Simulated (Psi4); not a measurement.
# M06-2X/def2-SVP (core potential) run of ZrCl4 (zirconium tetrachloride)

What is the energy change on altering one bond length of ZrCl4 (zirconium tetrachloride) at M06-2X/def2-SVP (core potential)? 

The calculation is run with Psi4 1.11.

12 further runs of the same task are left out: 11 that didn't finish, 1 set aside as unsound or not needed.

### Step 1. The system as given

ZrCl4: 5 atoms, total charge 0, spin state singlet. As SMILES, `Cl[Zr](Cl)(Cl)Cl`. Geometry: relaxed at PBE0-D4/def2-TZVP.

Bond lengths: Cl1–Zr2 2.316 Å, Zr2–Cl3 2.316 Å, Zr2–Cl4 2.316 Å, Zr2–Cl5 2.316 Å. Angles: Cl1–Zr2–Cl3 109.5°, Cl1–Zr2–Cl4 109.5°, Cl1–Zr2–Cl5 109.5°, Cl3–Zr2–Cl4 109.5°, Cl3–Zr2–Cl5 109.5°, Cl4–Zr2–Cl5 109.5°.

### Step 2. A single-point energy at M06-2X/def2-SVP (core potential)

File job.dat:

```
memory 2200 mb

molecule {
  0 1
  Cl    -0.20781318    -0.43614879     4.34979049
  Zr     0.00003779     0.00000000    -0.00003779
  Cl     2.92038275    -2.83311520    -1.61242771
  Cl    -3.93393736    -0.81273341    -1.73714964
  Cl     1.22129220     4.08201630    -1.00017535
  units bohr
  symmetry c1
  no_reorient
  no_com
}

set {
  basis def2-SVP
  puream true
  e_convergence 1e-09
  d_convergence 1e-08
  scf_type pk
  dft_radial_points 99
  dft_spherical_points 590
}

energy("m06-2x")
```

Started as:

```sh
$ psi4 job.dat job.out -n 1
```

job.out, cut to the lines that bear on the results:

```text
[...]
    !!!  WARNING: ECP capability is in beta. Please check occupations closely.  !!!
[...]
  Running in c1 symmetry.
[...]
  Nuclear repulsion =  429.068128173606567
[...]
  Multiplicity = 1
[...]
  Nalpha       = 40
  Nbeta        = 40
[...]
    Number of basis functions: 103
[...]
   @RKS iter   1: -1887.33233393493606   -5.64452e-01   4.38159e-03 DIIS/ADIIS
[...]
   @RKS iter  11: -1887.45802845702360   -2.68301e-11   9.68433e-09 DIIS
[...]
    Orbital Energies [Eh]
    ---------------------
    Doubly Occupied:
       1A   -102.658940     2A   -102.658902     3A   -102.658887
       4A   -102.658875     5A     -9.829596     6A     -9.829578
       7A     -9.829563     8A     -9.829553     9A     -7.553279
      10A     -7.553265    11A     -7.553248    12A     -7.553238
      13A     -7.551432    14A     -7.551430    15A     -7.551418
      16A     -7.551414    17A     -7.551406    18A     -7.551397
      19A     -7.551393    20A     -7.551389    21A     -2.343020
      22A     -1.448942    23A     -1.448940    24A     -1.448939
      25A     -0.930031    26A     -0.917825    27A     -0.917823
      28A     -0.917820    29A     -0.470012    30A     -0.464905
      31A     -0.464902    32A     -0.464897    33A     -0.448281
      34A     -0.448279    35A     -0.427948    36A     -0.427942
[...]
  @RKS Final Energy: -1887.45802845702360
   => Energetics <=
    Nuclear Repulsion Energy =            429.0681281736065671
    One-Electron Energy =               -3475.0438305577672509
    Two-Electron Energy =                1214.9182781588499438
    DFT Exchange-Correlation Energy =     -56.4006042317127907
    Empirical Dispersion Energy =           0.0000000000000000
    VV10 Nonlocal Energy =                  0.0000000000000000
    Total Energy =                      -1887.4580284570236017
[...]
 Multipole Moments:
 ------------------------------------------------------------------------------------
     Multipole            Electronic (a.u.)      Nuclear  (a.u.)        Total (a.u.)
 ------------------------------------------------------------------------------------
 L = 1.  Multiply by 2.5417464519 to convert [e a0] to [Debye]
 Dipole X            :          0.0007588           -0.0008315           -0.0000728
 Dipole Y            :         -0.0004091            0.0003213           -0.0000878
 Dipole Z            :         -0.0003833            0.0001890           -0.0001944
 Magnitude           :                                                    0.0002254
[...]
```

Wall time 30 s (1 thread of Intel Xeon Platinum 8259CL at 2.50GHz (Skylake/Cascade Lake), shared host); peak memory 1.1 GiB.

### Step 3. The distorted shape: energy and gradient at M06-2X/def2-SVP (core potential)

File calc.py:

```python
import psi4

psi4.set_memory('2200 MB')
psi4.set_num_threads(1)
psi4.core.set_output_file('output.dat', False)

geom = psi4.geometry("""
0 1
Cl
Zr 1 2.315985
Cl 2 2.316005 1 109.47151
Cl 2 2.6634 1 109.4687 3 119.99965
Cl 2 2.315995 1 109.47057 3 -120.00302
units angstrom
symmetry c1
""")

options = {'puream': True, 'e_convergence': 1e-09, 'd_convergence': 1e-08, 'scf_type': 'pk', 'dft_radial_points': 99, 'dft_spherical_points': 590}
psi4.set_options(options)

E, wfn = psi4.gradient('m06-2x/def2-SVP', molecule=geom, return_wfn=True)
psi4.oeprop(wfn, 'DIPOLE', 'WIBERG_LOWDIN_INDICES', 'MAYER_INDICES', title='M06-2X')
print('gradient / Eh bohr^-1')
print(E.np.round(6))
print(f'energy = {wfn.energy():.10f} Eh')
```

Started as:

```sh
$ python calc.py
```

output.dat, cut to the lines that bear on the results:

```text
[...]
    !!!  WARNING: ECP capability is in beta. Please check occupations closely.  !!!
[...]
  Running in c1 symmetry.
[...]
  Nuclear repulsion =  414.386551349843160
[...]
  Multiplicity = 1
[...]
  Nalpha       = 40
  Nbeta        = 40
[...]
    Number of basis functions: 103
[...]
   @RKS iter   1: -1887.30246584096153   -6.17227e-01   4.36302e-03 ADIIS/DIIS
[...]
   @RKS iter  13: -1887.43590024116861   -1.36424e-12   2.69986e-09 DIIS
[...]
  @RKS Final Energy: -1887.43590024116861
   => Energetics <=
    Nuclear Repulsion Energy =            414.3865513498431596
    One-Electron Energy =               -3445.5330157617436271
    Two-Electron Energy =                1200.0743693854869889
    DFT Exchange-Correlation Energy =     -56.3638052147550326
    Empirical Dispersion Energy =           0.0000000000000000
    VV10 Nonlocal Energy =                  0.0000000000000000
    Total Energy =                      -1887.4359002411686106
[...]
  -Total Gradient:
     Atom            X                  Y                   Z
    ------   -----------------  -----------------  -----------------
       1        0.000758126363     0.000468112461    -0.002133005280
       2       -0.046691960349    -0.026946220220    -0.019065357175
       3        0.000762727960    -0.001694087932     0.001062084294
       4        0.046273773286     0.026713841032     0.018887201820
       5       -0.001166181394     0.001513859481     0.001100589750
[...]
 Multipole Moments:
 ------------------------------------------------------------------------------------
     Multipole            Electronic (a.u.)      Nuclear  (a.u.)        Total (a.u.)
 ------------------------------------------------------------------------------------
 L = 1.  Multiply by 2.5417464519 to convert [e a0] to [Debye]
 Dipole X            :         -3.2321841            2.5873306           -0.6448536
 Dipole Y            :         -1.8665283            1.4942699           -0.3722585
 Dipole Z            :         -1.3181293            1.0549216           -0.2632077
 Magnitude           :                                                    0.7897410
[...]
```

On the terminal:

```text
gradient / Eh bohr^-1
[[ 0.000758  0.000468 -0.002133]
 [-0.046692 -0.026946 -0.019065]
 [ 0.000763 -0.001694  0.001062]
 [ 0.046274  0.026714  0.018887]
 [-0.001166  0.001514  0.001101]]
energy = -1887.4359002412 Eh
```

It took 50 s on 1 thread of Intel Xeon Platinum 8259CL at 2.50GHz (Skylake/Cascade Lake), shared host; peak memory 1.1 GiB.

### Step 4. Outcome

At M06-2X/def2-SVP (core potential):

| quantity | value |
| --- | --- |
| first shape: total energy | -1887.45803 Eh |
| first shape: dipole moment | 0.00 D |
| first shape: HOMO energy | -11.04 eV |
| first shape: LUMO energy | -1.70 eV |
| first shape: HOMO–LUMO gap | 9.34 eV |
| distorted shape: total energy | -1887.43590 Eh |
| distorted shape: dipole moment | 2.01 D |
| distorted shape: HOMO energy | -10.19 eV |
| distorted shape: LUMO energy | -2.31 eV |
| distorted shape: HOMO–LUMO gap | 7.87 eV |
| distorted shape: largest force on an atom | 2.940 eV/Å |
| energy change with the Zr2–Cl4 bond stretched from 2.316 to 2.663 Å | 0.602 eV |

In words: With the Zr2–Cl4 bond stretched from 2.316 to 2.663 Å the energy rises by 0.60 eV (58.1 kJ/mol). The first shape isn't relaxed at this level, so the change isn't measured from a minimum.
